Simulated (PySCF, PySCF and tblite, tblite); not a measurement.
# C6H9N: a scan of pyramidal angle, part 4 of 4

PySCF and tblite. Atoms count from 0.

## Step 18: Couplings, coordinate held at 26.9: B3LYP/pcJ-1+6-31G*

What the job is given:

```
{"job": {"kind": "j", "xc": "B3LYP", "basis": {"default": "6-31G*", "H": "pcJ-1", "N": "pcJ-1"}, "nuclei": ["H", "N"], "every": 2, "pop": false}, "charge": 0, "multiplicity": 1}
C      3.018026     1.159585    -0.324198
C      2.120080     0.486184     0.092887
C      1.002185    -0.296226     0.550725
C     -0.292766     0.482035     0.879472
N     -1.020825    -0.456581     0.051327
C     -2.214012    -0.141649    -0.668365
C      0.176460    -1.018122    -0.539448
H      3.820861     1.738099    -0.671693
H      1.308700    -0.962739     1.357793
H     -0.272894     1.514740     0.500055
H     -0.614205     0.487573     1.923635
H     -2.965790     0.208068     0.038862
H     -2.072681     0.637936    -1.438948
H     -2.580933    -1.045177    -1.154700
H      0.407047    -0.654836    -1.552170
H      0.199019    -2.110559    -0.532986
```

What it wrote:

```text
coarse grid: 13160 points
cycle   1  E = -288.6857069190  dE =  9.575e-01  |g| = 4.403e-01  |ddm| = 3.882e+00
cycle   2  E = -288.6867291860  dE = -1.022e-03  |g| = 4.489e-01  |ddm| = 1.016e+00
cycle   3  E = -288.7368973583  dE = -5.017e-02  |g| = 9.827e-02  |ddm| = 5.513e-01
cycle   4  E = -288.7386256352  dE = -1.728e-03  |g| = 3.528e-02  |ddm| = 1.127e-01
cycle   5  E = -288.7388173629  dE = -1.917e-04  |g| = 1.992e-02  |ddm| = 4.033e-02
cycle   6  E = -288.7389129271  dE = -9.556e-05  |g| = 4.526e-03  |ddm| = 2.036e-02
cycle   7  E = -288.7389177589  dE = -4.832e-06  |g| = 7.272e-04  |ddm| = 4.153e-03
final grid: 126592 points
cycle   8  E = -288.7001079296  dE = -4.169e-05  |g| = 6.677e-03  |ddm| = 3.128e-02
cycle   9  E = -288.7001036132  dE =  4.316e-06  |g| = 7.767e-03  |ddm| = 1.379e-02
cycle  10  E = -288.7001192558  dE = -1.564e-05  |g| = 1.485e-03  |ddm| = 8.451e-03
cycle  11  E = -288.7001197493  dE = -4.936e-07  |g| = 5.169e-04  |ddm| = 1.600e-03
cycle  12  E = -288.7001198098  dE = -6.045e-08  |g| = 1.755e-04  |ddm| = 5.622e-04
cycle  13  E = -288.7001198168  dE = -7.083e-09  |g| = 3.922e-05  |ddm| = 1.767e-04
cycle  14  E = -288.7001198171  dE = -2.910e-10  |g| = 8.743e-06  |ddm| = 4.118e-05
converged SCF energy = -288.7001198171

Indirect spin-spin couplings (Hz)
  i      j    bonds     total        FC       PSO       DSO        SD
  4 N    8 H    3     -0.236    -0.192    -0.145     0.069     0.031
  4 N    9 H    2      0.388     0.670    -0.319     0.056    -0.020
  4 N   10 H    2     -4.299    -4.201    -0.157     0.037     0.022
  4 N   11 H    2     -1.051    -0.978    -0.087     0.018    -0.004
  4 N   12 H    2      0.535     0.630    -0.165     0.063     0.007
  4 N   13 H    2     -1.056    -0.986    -0.085     0.019    -0.005
  4 N   14 H    2      0.399     0.680    -0.317     0.056    -0.020
  4 N   15 H    2     -4.324    -4.227    -0.156     0.037     0.022
  7 H    8 H    4     -4.003    -3.441     0.999    -1.561         -
  7 H   10 H    5     -0.440    -0.043     0.691    -1.088         -
  7 H   11 H    7     -0.296    -0.065     0.513    -0.744         -
  7 H   12 H    7     -0.185    -0.024     0.223    -0.385         -
  7 H   13 H    7     -0.296    -0.065     0.513    -0.744         -
  7 H   15 H    5     -0.440    -0.044     0.690    -1.087         -
  8 H    9 H    3      6.568     7.297     1.660    -2.389         -
  8 H   10 H    3      8.716     8.577    -0.058     0.197         -
  8 H   12 H    5      0.233     0.599     1.195    -1.561         -
  8 H   14 H    3      6.560     7.290     1.660    -2.390         -
  8 H   15 H    3      8.703     8.564    -0.057     0.196         -
  9 H   10 H    2     -6.323    -5.856     1.627    -2.094         -
  9 H   11 H    4      0.251     0.261     0.072    -0.082         -
  9 H   12 H    4      1.531     1.276    -0.639     0.895         -
  9 H   13 H    4     -1.145    -0.722     1.327    -1.750         -
  9 H   14 H    4     -0.960    -0.847     0.204    -0.317         -
  9 H   15 H    4     -0.597     0.089     1.730    -2.415         -
 10 H   11 H    4      0.263     0.204    -0.170     0.230         -
 10 H   12 H    4      0.518     0.872     1.071    -1.424         -
 10 H   13 H    4     -0.877    -0.520     1.288    -1.645         -
 10 H   14 H    4     -0.595     0.091     1.730    -2.416         -
 10 H   15 H    4     -0.711    -0.276     1.244    -1.678         -
 11 H   12 H    2    -11.141   -10.520     1.821    -2.443         -
 11 H   13 H    2    -15.472   -14.766     1.902    -2.607         -
 11 H   14 H    4     -1.144    -0.723     1.329    -1.750         -
 11 H   15 H    4     -0.878    -0.523     1.289    -1.644         -
 12 H   13 H    2    -10.965   -10.338     1.830    -2.457         -
 12 H   14 H    4      1.540     1.291    -0.623     0.872         -
 12 H   15 H    4      0.522     0.876     1.077    -1.432         -
 13 H   14 H    4      0.236     0.249     0.080    -0.093         -
 13 H   15 H    4      0.262     0.208    -0.152     0.206         -
 14 H   15 H    2     -6.258    -5.788     1.631    -2.101         -
```

Wall time 15 s (1 thread of AMD EPYC 9R45, shared host); peak memory 0.91 GiB.

In short: HOMO -5.58 eV, LUMO 1.09 eV; dipole 0.30 D.

## Step 19: The scan in numbers

What the job is given:

```
{"job": {"smiles": "C#CC1CN(C)C1", "charge": 0, "mult": 1, "motion": "pyramidal angle", "what": "nitrogen in a small ring", "atoms": [4], "drives": [{"terms": [["t", [6, 3, 5, 4], 0.3333333333333333], ["t", [3, 5, 6, 4], 0.3333333333333333], ["t", [5, 6, 3, 4], 0.3333333333333333]], "values": [-1.3, -1, -0.7, -0.35, 0, 0.35, 0.7, 1, 1.3], "scaled": true}], "study": "scan", "seed": 191, "jobs": [{"kind": "nmr", "xc": "PBE0", "basis": "pcSseg-1", "every": 1}, {"kind": "j", "xc": "B3LYP", "basis": {"default": "6-31G*", "H": "pcJ-1", "N": "pcJ-1"}, "nuclei": ["H", "N"], "every": 2}], "xc": "PBE0", "basis": "pcSseg-1", "kind": "scan"}, "charge": 0, "multiplicity": 1}
C      2.945293     1.189184    -0.379857
C      2.077801     0.495730     0.067969
C      0.991656    -0.309381     0.562061
C     -0.314433     0.430219     0.916215
N     -1.068828    -0.569065     0.158475
C     -2.140663    -0.108977    -0.681466
C      0.148580    -1.057084    -0.490705
H      3.722659     1.785765    -0.754029
H      1.333683    -0.962836     1.365744
H     -0.352353     1.438896     0.484573
H     -0.588386     0.473640     1.971631
H     -2.928768     0.303796    -0.052337
H     -1.820964     0.664140    -1.400072
H     -2.541514    -0.956687    -1.236504
H      0.301641    -0.663050    -1.503969
H      0.226996    -2.145347    -0.505642
```

What it wrote:

```text
coordinate    xTB      DFT (kcal/mol)
   -42.90    3.121    3.859
   -36.10    0.999    1.229
   -26.40    4.245    4.505
   -13.50    6.648    6.133
     0.30    7.305    6.414
    14.00    5.255    4.533
    26.90    1.655    1.224
    36.20    0.000    0.000
    42.80    2.051    1.748
```

Shieldings (ppm) of atoms that vary much, hydrogens weighed ten times:

```
coordinate (°)  DFT energy (kcal/mol)     N4     C5    H12    H14     H9
         -42.9                   3.86  228.2  133.1  29.22  27.85  27.86
         -36.1                   1.23  233.4  140.0  29.30  28.03  28.02
         -26.4                   4.50  253.4  143.7  28.63  27.93  27.93
         -13.5                   6.13  267.0  148.4  28.68  27.83  27.83
           0.3                   6.41  271.0  150.3  28.81  27.86  27.86
          14.0                   4.53  263.3  149.6  29.06  28.09  28.10
          26.9                   1.22  247.7  145.9  29.45  28.54  28.55
          36.2                   0.00  236.2  139.8  29.74  28.90  28.89
          42.8                   1.75  227.8  133.1  29.95  29.09  29.08
```

Couplings (Hz) that vary most:

```
coordinate (°)  H8–H9  H8–H14  N4–H10  N4–H15  N4–H14  N4–H9
         -42.9    3.7     3.8     0.0     0.0    -5.4   -5.4
         -26.4    2.7     2.7     0.5     0.5    -4.0   -4.0
           0.3    4.0     4.0    -0.9    -0.9    -0.4   -0.4
          26.9    6.6     6.6    -4.3    -4.3     0.4    0.4
          42.8    9.2     9.2    -5.4    -5.4     0.0    0.0
```

## Step 20: What came out

The summary covers parts 1 to 4.

```
                   quantity                        value
energy range along the scan  DFT 6.41, xTB 7.30 kcal/mol
             range of σ(N4)           227.8 to 271.0 ppm
```

The coupling H8–H9 swings from 2.7 to 9.2 Hz along the coordinate. The DFT energy changes by 6.41 kcal/mol over the points computed, against kT of 0.59 kcal/mol at 298 K.
